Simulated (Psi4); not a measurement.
# C8H9F5O2 (SMILES C=C(C)CCOC(=O)C(F)(F)C(F)(F)F) at TD-mPW1PW91/cc-pwCVDZ (density fitting, tdscf states 4)

We compute the excited states of C8H9F5O2. 

The results are computed with Psi4 1.11.

### Step 1. The molecule

C8H9F5O2 has 24 atoms, charge 0, and is taken as a singlet. As SMILES, `C=C(C)CCOC(=O)C(F)(F)C(F)(F)F`. The C1–H17 distance was set to 2.687 Å, away from the relaxed value. At this shape a bond of the SMILES string is far longer than usual.

Some bond lengths: C1–C2 1.323 Å, C2–C3 1.500 Å, C2–C4 1.506 Å, C4–C5 1.519 Å, C5–O6 1.441 Å, O6–C7 1.308 Å, C7–O8 1.193 Å, C7–C9 1.562 Å, C9–F10 1.345 Å, C9–F11 1.350 Å, C9–C12 1.551 Å, C12–F13 1.327 Å, C12–F14 1.335 Å, C12–F15 1.331 Å, C1–H16 1.076 Å, C3–H18 1.089 Å. Some angles: C1–C2–C3 122.0°, C1–C2–C4 124.6°, C3–C2–C4 113.3°, C2–C4–C5 114.9°, C4–C5–O6 107.3°, C5–O6–C7 116.8°, O6–C7–O8 128.3°, O6–C7–C9 109.1°, O8–C7–C9 122.5°, C7–C9–F10 110.8°.

### Step 2. The excited states at TD-mPW1PW91/cc-pwCVDZ (density fitting, tdscf states 4)

Contents of input.dat:

```
memory 3300 MB

molecule {
  0 1
  C     -7.75153751    -0.18947906     0.41014616
  C     -7.10872827     2.20149692     0.06899390
  C     -9.03067423     4.28348378     0.02658845
  C     -4.44160661     3.12128332    -0.31118120
  C     -2.44346690     1.05989447    -0.32643129
  O     -0.03635266     2.26964044    -0.72758235
  C      1.93739069     0.79427457    -0.90910944
  O      2.01861112    -1.45466960    -0.77529794
  C      4.35385907     2.45139430    -1.27059515
  F      6.19059728     1.12756556    -2.42688078
  F      3.87103405     4.49345125    -2.72148908
  C      5.33385214     3.36575719     1.33686785
  F      7.34907498     4.84497810     1.13241838
  F      3.54125794     4.67008395     2.54103913
  F      5.94914697     1.40896468     2.79337426
  H     -9.69787983    -0.72035982     0.67126851
  H     -4.39480377    -3.99856599     0.50009712
  H     -8.98348777     5.26440282    -1.78221961
  H     -8.62186977     5.66521373     1.49596389
  H    -10.92145860     3.54439300     0.32476833
  H     -3.97635604     4.47077454     1.18270399
  H     -4.33530952     4.14761247    -2.10126207
  H     -2.75478038    -0.30403426    -1.84820884
  H     -2.36957861     0.04798393     1.47468558
  units bohr
  symmetry c1
}

set {
  basis cc-pwCVDZ
  scf_type df
  tdscf_states 4
  tdscf_tda false
}

energy("td-mpw1pw91")
print_variables()
```

Started as:

```sh
$ psi4 -n 1 input.dat output.dat
```

output.dat:

```text
Psi4 1.11 release

   => Loading Basis Set <=

    Name: CC-PWCVDZ
    Role: ORBITAL
    Keyword: BASIS

         ---------------------------------------------------------
                                   SCF
                              RKS Reference
                        1 Threads,   3147 MiB Core
         ---------------------------------------------------------

  ==> Geometry <==

    Molecular point group: c1
    Full point group: C1

    Geometry (in Bohr), charge = 0, multiplicity = 1:

       Center              X                  Y                   Z               Mass
    ------------   -----------------  -----------------  -----------------  -----------------
         C           -8.856801901128    -2.562570482058     0.456554953877    12.000000000000
         C           -8.213992661128    -0.171594502058     0.115402693877    12.000000000000
         C          -10.135938621128     1.910392357942     0.072997243877    12.000000000000
[... 20 lines of this table left out ...]
         H           -3.474843001128    -2.325107492058     1.521094373877     1.007825032230

  Running in c1 symmetry.

  Rotational constants: A =      0.04062  B =      0.00859  C =      0.00822 [cm^-1]
  Rotational constants: A =   1217.77482  B =    257.66616  C =    246.47943 [MHz]
  Nuclear repulsion = 1108.713647503486072

  Charge       = 0
  Multiplicity = 1
  Electrons    = 118
  Nalpha       = 59
  Nbeta        = 59

  ==> Algorithm <==

  SCF Algorithm Type is DF.
  DIIS enabled.
  MOM disabled.
  Fractional occupation disabled.
  Guess Type is SAD.
  Energy threshold   = 1.00e-06
  Density threshold  = 1.00e-06
  Integral threshold = 1.00e-12

  ==> Primary Basis <==

  Basis Set: CC-PWCVDZ
    Blend: CC-PWCVDZ
    Number of shells: 147
    Number of basis functions: 315
    Number of Cartesian functions: 330
    Spherical Harmonics?: true
    Max angular momentum: 2

  ==> DFT Potential <==

   => LibXC <=

    Version 7.1.2

   => Composite Functional: MPW1PW <=

    mPW1PW Hyb-GGA Exchange-Correlation Functional

    Deriv               =              1
    GGA                 =           TRUE
    Meta                =          FALSE

    Exchange Hybrid     =           TRUE
    MP2 Hybrid          =          FALSE

   => Exchange Functionals <=

    0.7500   mPW91 of Adamo & Barone

   => Exact (HF) Exchange <=

    0.2500               HF

   => Correlation Functionals <=

   => LibXC Density Thresholds  <==

    XC_HYB_GGA_XC_MPW1PW:  1.00E-15

   => Molecular Quadrature <=

    Radial Scheme          =       TREUTLER
    Pruning Scheme         =           NONE
    Nuclear Scheme         =       TREUTLER

    Blocking Scheme        =         OCTREE
    BS radius alpha        =              1
    Pruning alpha          =              1
    Radial Points          =             75
    Spherical Points       =            302
    Total Points           =         503438
    Total Blocks           =           3699
    Max Points             =            256
    Max Functions          =            210
    Weights Tolerance      =       1.00E-15

   => Loading Basis Set <=

    Name: (CC-PWCVDZ AUX)
    Role: JKFIT
    Keyword: DF_BASIS_SCF

  ==> Integral Setup <==

  DFHelper Memory: AOs need 0.654 GiB; user supplied 0.654 GiB.
  SCF_SUBTYPE=INCORE selected. In-core MEM_DF algorithm will be used.
  Using in-core AOs.

  ==> MemDFJK: Density-Fitted J/K Matrices <==

    J tasked:                   Yes
    K tasked:                   Yes
    wK tasked:                   No
    Memory [MiB]:               669
    Algorithm:                 Core
    Schwarz Cutoff:           1E-12
    Mask sparsity (%):      32.6752
    Fitting Condition:        1E-10

   => Auxiliary Basis Set <=

  Basis Set: (CC-PWCVDZ AUX)
    Blend: CC-PVDZ-JKFIT
    Number of shells: 441
    Number of basis functions: 1257
    Number of Cartesian functions: 1440
    Spherical Harmonics?: true
    Max angular momentum: 3

  Cached 50.0% of DFT collocation blocks in 0.985 [GiB].

  Minimum eigenvalue in the overlap matrix is 1.8222161473E-03.
  Reciprocal condition number of the overlap matrix is 3.0478346532E-04.
    Using symmetric orthogonalization.

  ==> Pre-Iterations <==

  SCF Guess: Superposition of Atomic Densities via on-the-fly atomic UHF (no occupation information).

   -------------------------
    Irrep   Nso     Nmo
   -------------------------
     A        315     315
   -------------------------
    Total     315     315
   -------------------------

  ==> Iterations <==

                           Total Energy        Delta E     RMS |[F,P]|

[... 3 lines left out ...]
   @DF-RKS iter   3:  -957.62571037872851   -2.04192e+00   4.34016e-03 ADIIS/DIIS
[... 38 lines left out ...]
    Final Occupation by Irrep:
[... 81 lines left out ...]
  HamiltonianSolver iter   8:   1.81702e-09  4.40170e-05     64      Converged
[... 69 lines left out ...]
  "TD-DFT ROOT 0 (A) -> ROOT 1 (A) OSCILLATOR STRENGTH (VEL)"           =>       0.000070557780
[... 12 lines left out ...]
  "TD-DFT ROOT 0 (A) -> ROOT 4 (A) EXCITATION ENERGY"                   =>       0.157049032768
[... 12 lines left out ...]
  "TD-DFT ROOT 0 (IN A) -> ROOT 2 (IN A) ROTATORY STRENGTH (LEN)"       =>       0.001409754450
[... 12 lines left out ...]
  "TD-DFT ROOT 0 -> ROOT 1 EXCITATION ENERGY - A TRANSITION"            =>       0.084748205938
[... 12 lines left out ...]
  "TD-DFT ROOT 0 -> ROOT 2 OSCILLATOR STRENGTH (VEL)"                   =>       0.013212231372
[... 12 lines left out ...]
  "TD-DFT ROOT 0 -> ROOT 3 ROTATORY STRENGTH (LEN) - A TRANSITION"      =>       0.001586822810
[... 12 lines left out ...]
  "TD-DFT ROOT 1 (A) TOTAL ENERGY"                                      =>    -959.457140582951
[... 12 lines left out ...]
  "TD-DFT ROOT 4 (IN A) TOTAL ENERGY"                                   =>    -959.384839756121
[... 12 lines left out ...]
  "TD-MPW1PW ROOT 0 (A) -> ROOT 3 (A) EXCITATION ENERGY"                =>       0.151430434793
[... 12 lines left out ...]
  "TD-MPW1PW ROOT 0 (IN A) -> ROOT 1 (IN A) ROTATORY STRENGTH (LEN)"    =>      -0.000091694838
[... 12 lines left out ...]
  "TD-MPW1PW ROOT 0 (IN A) -> ROOT 4 (IN A) OSCILLATOR STRENGTH (LEN)"  =>       0.012040288176
[... 12 lines left out ...]
  "TD-MPW1PW ROOT 0 -> ROOT 1 ROTATORY STRENGTH (VEL) - A TRANSITION"   =>      -0.000071129717
[... 12 lines left out ...]
  "TD-MPW1PW ROOT 0 -> ROOT 3 OSCILLATOR STRENGTH (LEN)"                =>       0.380133129885
[... 12 lines left out ...]
  "TD-MPW1PW ROOT 0 -> ROOT 4 OSCILLATOR STRENGTH (VEL) - A TRANSITION" =>       0.010881585349
[... 12 lines left out ...]
  "TD-MPW1PW ROOT 3 (A) TOTAL ENERGY"                                   =>    -959.390458354096
[... 20 lines left out ...]
  "TD-DFT ROOT 0 (A) -> ROOT 1 (A) LEFT EIGENVECTOR BETA"               =>      -0.000000000602 ... -0.000000006777 59 by 256
[... 12 lines left out ...]
  "TD-DFT ROOT 0 (A) -> ROOT 3 (A) LEFT EIGENVECTOR ALPHA"              =>       0.000000060571 ... 0.000000016120 59 by 256
[... 12 lines left out ...]
  "TD-DFT ROOT 0 (IN A) -> ROOT 1 (IN A) ELECTRIC TRANSITION DIPOLE MOMENT (VEL)" =>      -0.000363150488 ... -0.002955756818 1 by 3
[... 12 lines left out ...]
  "TD-DFT ROOT 0 (IN A) -> ROOT 3 (IN A) ELECTRIC TRANSITION DIPOLE MOMENT (LEN)" =>      -0.996587996056 ... -0.088359722312 1 by 3
[... 12 lines left out ...]
  "TD-DFT ROOT 0 (IN A) -> ROOT 4 (IN A) RIGHT EIGENVECTOR BETA"        =>      -0.000000001644 ... -0.000000085462 59 by 256
[... 12 lines left out ...]
  "TD-DFT ROOT 0 -> ROOT 1 RIGHT EIGENVECTOR BETA"                      =>       0.000000000329 ... -0.000000084970 59 by 256
[... 12 lines left out ...]
  "TD-DFT ROOT 0 -> ROOT 2 RIGHT EIGENVECTOR ALPHA - A TRANSITION"      =>       0.000000167744 ... 0.000000197424 59 by 256
[... 12 lines left out ...]
  "TD-DFT ROOT 0 -> ROOT 3 RIGHT EIGENVECTOR ALPHA"                     =>       0.000000060810 ... 0.000000050049 59 by 256
[... 12 lines left out ...]
  "TD-DFT ROOT 0 -> ROOT 4 MAGNETIC TRANSITION DIPOLE MOMENT (VEL) - A TRANSITION" =>       0.018799463005 ... 0.254605324203 1 by 3
[... 12 lines left out ...]
  "TD-MPW1PW ROOT 0 (A) -> ROOT 2 (A) ELECTRIC TRANSITION DIPOLE MOMENT (VEL)" =>      -0.028898510297 ... -0.002000724090 1 by 3
[... 12 lines left out ...]
  "TD-MPW1PW ROOT 0 (A) -> ROOT 4 (A) ELECTRIC TRANSITION DIPOLE MOMENT (LEN)" =>       0.171343699860 ... 0.043062927520 1 by 3
[... 12 lines left out ...]
  "TD-MPW1PW ROOT 0 (IN A) -> ROOT 1 (IN A) RIGHT EIGENVECTOR BETA"     =>       0.000000000329 ... -0.000000084970 59 by 256
[... 12 lines left out ...]
  "TD-MPW1PW ROOT 0 (IN A) -> ROOT 3 (IN A) RIGHT EIGENVECTOR ALPHA"    =>       0.000000060810 ... 0.000000050049 59 by 256
[... 12 lines left out ...]
  "TD-MPW1PW ROOT 0 -> ROOT 1 LEFT EIGENVECTOR ALPHA"                   =>      -0.000000000602 ... -0.000000006777 59 by 256
[... 12 lines left out ...]
  "TD-MPW1PW ROOT 0 -> ROOT 2 ELECTRIC TRANSITION DIPOLE MOMENT (VEL) - A TRANSITION" =>      -0.028898510297 ... -0.002000724090 1 by 3
  "TD-MPW1PW ROOT 0 -> ROOT 2 LEFT EIGENVECTOR ALPHA"                   =>       0.000000167780 ... -0.000000134970 59 by 256
  "TD-MPW1PW ROOT 0 -> ROOT 2 LEFT EIGENVECTOR ALPHA - A TRANSITION"    =>       0.000000167780 ... -0.000000134970 59 by 256
  "TD-MPW1PW ROOT 0 -> ROOT 2 LEFT EIGENVECTOR BETA"                    =>       0.000000167780 ... -0.000000134970 59 by 256
  "TD-MPW1PW ROOT 0 -> ROOT 2 LEFT EIGENVECTOR BETA - A TRANSITION"     =>       0.000000167780 ... -0.000000134970 59 by 256
  "TD-MPW1PW ROOT 0 -> ROOT 2 MAGNETIC TRANSITION DIPOLE MOMENT (VEL)"  =>       0.028992705569 ... 0.411543096384 1 by 3
  "TD-MPW1PW ROOT 0 -> ROOT 2 MAGNETIC TRANSITION DIPOLE MOMENT (VEL) - A TRANSITION" =>       0.028992705569 ... 0.411543096384 1 by 3
  "TD-MPW1PW ROOT 0 -> ROOT 2 RIGHT EIGENVECTOR ALPHA"                  =>       0.000000167744 ... 0.000000197424 59 by 256
  "TD-MPW1PW ROOT 0 -> ROOT 2 RIGHT EIGENVECTOR ALPHA - A TRANSITION"   =>       0.000000167744 ... 0.000000197424 59 by 256
  "TD-MPW1PW ROOT 0 -> ROOT 2 RIGHT EIGENVECTOR BETA"                   =>       0.000000167744 ... 0.000000197424 59 by 256
  "TD-MPW1PW ROOT 0 -> ROOT 2 RIGHT EIGENVECTOR BETA - A TRANSITION"    =>       0.000000167744 ... 0.000000197424 59 by 256
  "TD-MPW1PW ROOT 0 -> ROOT 3 ELECTRIC TRANSITION DIPOLE MOMENT (LEN)"  =>      -0.996587996056 ... -0.088359722312 1 by 3
  "TD-MPW1PW ROOT 0 -> ROOT 3 ELECTRIC TRANSITION DIPOLE MOMENT (LEN) - A TRANSITION" =>      -0.996587996056 ... -0.088359722312 1 by 3
  "TD-MPW1PW ROOT 0 -> ROOT 3 ELECTRIC TRANSITION DIPOLE MOMENT (VEL)"  =>       0.137320369092 ... 0.013132452245 1 by 3
  "TD-MPW1PW ROOT 0 -> ROOT 3 ELECTRIC TRANSITION DIPOLE MOMENT (VEL) - A TRANSITION" =>       0.137320369092 ... 0.013132452245 1 by 3
  "TD-MPW1PW ROOT 0 -> ROOT 3 LEFT EIGENVECTOR ALPHA"                   =>       0.000000060571 ... 0.000000016120 59 by 256
  "TD-MPW1PW ROOT 0 -> ROOT 3 LEFT EIGENVECTOR ALPHA - A TRANSITION"    =>       0.000000060571 ... 0.000000016120 59 by 256
  "TD-MPW1PW ROOT 0 -> ROOT 3 LEFT EIGENVECTOR BETA"                    =>       0.000000060571 ... 0.000000016120 59 by 256
  "TD-MPW1PW ROOT 0 -> ROOT 3 LEFT EIGENVECTOR BETA - A TRANSITION"     =>       0.000000060571 ... 0.000000016120 59 by 256
  "TD-MPW1PW ROOT 0 -> ROOT 3 MAGNETIC TRANSITION DIPOLE MOMENT (VEL)"  =>      -0.056966010132 ... -1.461491401777 1 by 3
  "TD-MPW1PW ROOT 0 -> ROOT 3 MAGNETIC TRANSITION DIPOLE MOMENT (VEL) - A TRANSITION" =>      -0.056966010132 ... -1.461491401777 1 by 3
  "TD-MPW1PW ROOT 0 -> ROOT 3 RIGHT EIGENVECTOR ALPHA"                  =>       0.000000060810 ... 0.000000050049 59 by 256
  "TD-MPW1PW ROOT 0 -> ROOT 3 RIGHT EIGENVECTOR ALPHA - A TRANSITION"   =>       0.000000060810 ... 0.000000050049 59 by 256
  "TD-MPW1PW ROOT 0 -> ROOT 3 RIGHT EIGENVECTOR BETA"                   =>       0.000000060810 ... 0.000000050049 59 by 256
  "TD-MPW1PW ROOT 0 -> ROOT 3 RIGHT EIGENVECTOR BETA - A TRANSITION"    =>       0.000000060810 ... 0.000000050049 59 by 256
  "TD-MPW1PW ROOT 0 -> ROOT 4 ELECTRIC TRANSITION DIPOLE MOMENT (LEN)"  =>       0.171343699860 ... 0.043062927520 1 by 3
  "TD-MPW1PW ROOT 0 -> ROOT 4 ELECTRIC TRANSITION DIPOLE MOMENT (LEN) - A TRANSITION" =>       0.171343699860 ... 0.043062927520 1 by 3
  "TD-MPW1PW ROOT 0 -> ROOT 4 ELECTRIC TRANSITION DIPOLE MOMENT (VEL)"  =>      -0.024895815613 ... -0.009441815919 1 by 3
  "TD-MPW1PW ROOT 0 -> ROOT 4 ELECTRIC TRANSITION DIPOLE MOMENT (VEL) - A TRANSITION" =>      -0.024895815613 ... -0.009441815919 1 by 3
  "TD-MPW1PW ROOT 0 -> ROOT 4 LEFT EIGENVECTOR ALPHA"                   =>      -0.000000002496 ... 0.000000048280 59 by 256
  "TD-MPW1PW ROOT 0 -> ROOT 4 LEFT EIGENVECTOR ALPHA - A TRANSITION"    =>      -0.000000002496 ... 0.000000048280 59 by 256
  "TD-MPW1PW ROOT 0 -> ROOT 4 LEFT EIGENVECTOR BETA"                    =>      -0.000000002496 ... 0.000000048280 59 by 256
  "TD-MPW1PW ROOT 0 -> ROOT 4 LEFT EIGENVECTOR BETA - A TRANSITION"     =>      -0.000000002496 ... 0.000000048280 59 by 256
  "TD-MPW1PW ROOT 0 -> ROOT 4 MAGNETIC TRANSITION DIPOLE MOMENT (VEL)"  =>       0.018799463005 ... 0.254605324203 1 by 3
  "TD-MPW1PW ROOT 0 -> ROOT 4 MAGNETIC TRANSITION DIPOLE MOMENT (VEL) - A TRANSITION" =>       0.018799463005 ... 0.254605324203 1 by 3
  "TD-MPW1PW ROOT 0 -> ROOT 4 RIGHT EIGENVECTOR ALPHA"                  =>      -0.000000001644 ... -0.000000085462 59 by 256
  "TD-MPW1PW ROOT 0 -> ROOT 4 RIGHT EIGENVECTOR ALPHA - A TRANSITION"   =>      -0.000000001644 ... -0.000000085462 59 by 256
  "TD-MPW1PW ROOT 0 -> ROOT 4 RIGHT EIGENVECTOR BETA"                   =>      -0.000000001644 ... -0.000000085462 59 by 256
  "TD-MPW1PW ROOT 0 -> ROOT 4 RIGHT EIGENVECTOR BETA - A TRANSITION"    =>      -0.000000001644 ... -0.000000085462 59 by 256

    Psi4 run time: 0:05:42.94
```

It took 5.8 min on 1 thread of Intel Xeon Platinum 8259CL at 2.50GHz (Skylake/Cascade Lake), shared host; peak memory 2.1 GiB.

The roots found:

| excited state | energy (eV) | strength | label |
| --- | --- | --- | --- |
| 1 | 2.306 | 0.0006 | A 1 |
| 2 | 3.685 | 0.0166 | A 1 |
| 3 | 4.121 | 0.3801 | A 1 |
| 4 | 4.274 | 0.0120 | A 1 |

### Step 3. What came out

Level: TD-mPW1PW91/cc-pwCVDZ (density fitting, tdscf states 4).

| quantity | value |
| --- | --- |
| ground-state or mean-field energy | -959.54189 Eh |
| dipole moment (mPW1PW91 Kohn–Sham density) | 5.16 D |
| HOMO energy (mPW1PW91 Kohn–Sham orbitals) | -7.17 eV |
| LUMO energy (mPW1PW91 Kohn–Sham orbitals) | -4.04 eV |
| HOMO–LUMO gap (mPW1PW91 Kohn–Sham orbitals) | 3.12 eV |
| lowest excitation energy | 2.31 eV |

One bond is far stretched, which a spin-restricted single reference describes badly; perturbation theory on it can break down and give far too much correlation. The brightest of the 4 transitions from the ground state lies at 4.12 eV (301 nm, f = 0.380); the lowest, at 2.31 eV, has f = 0.001.
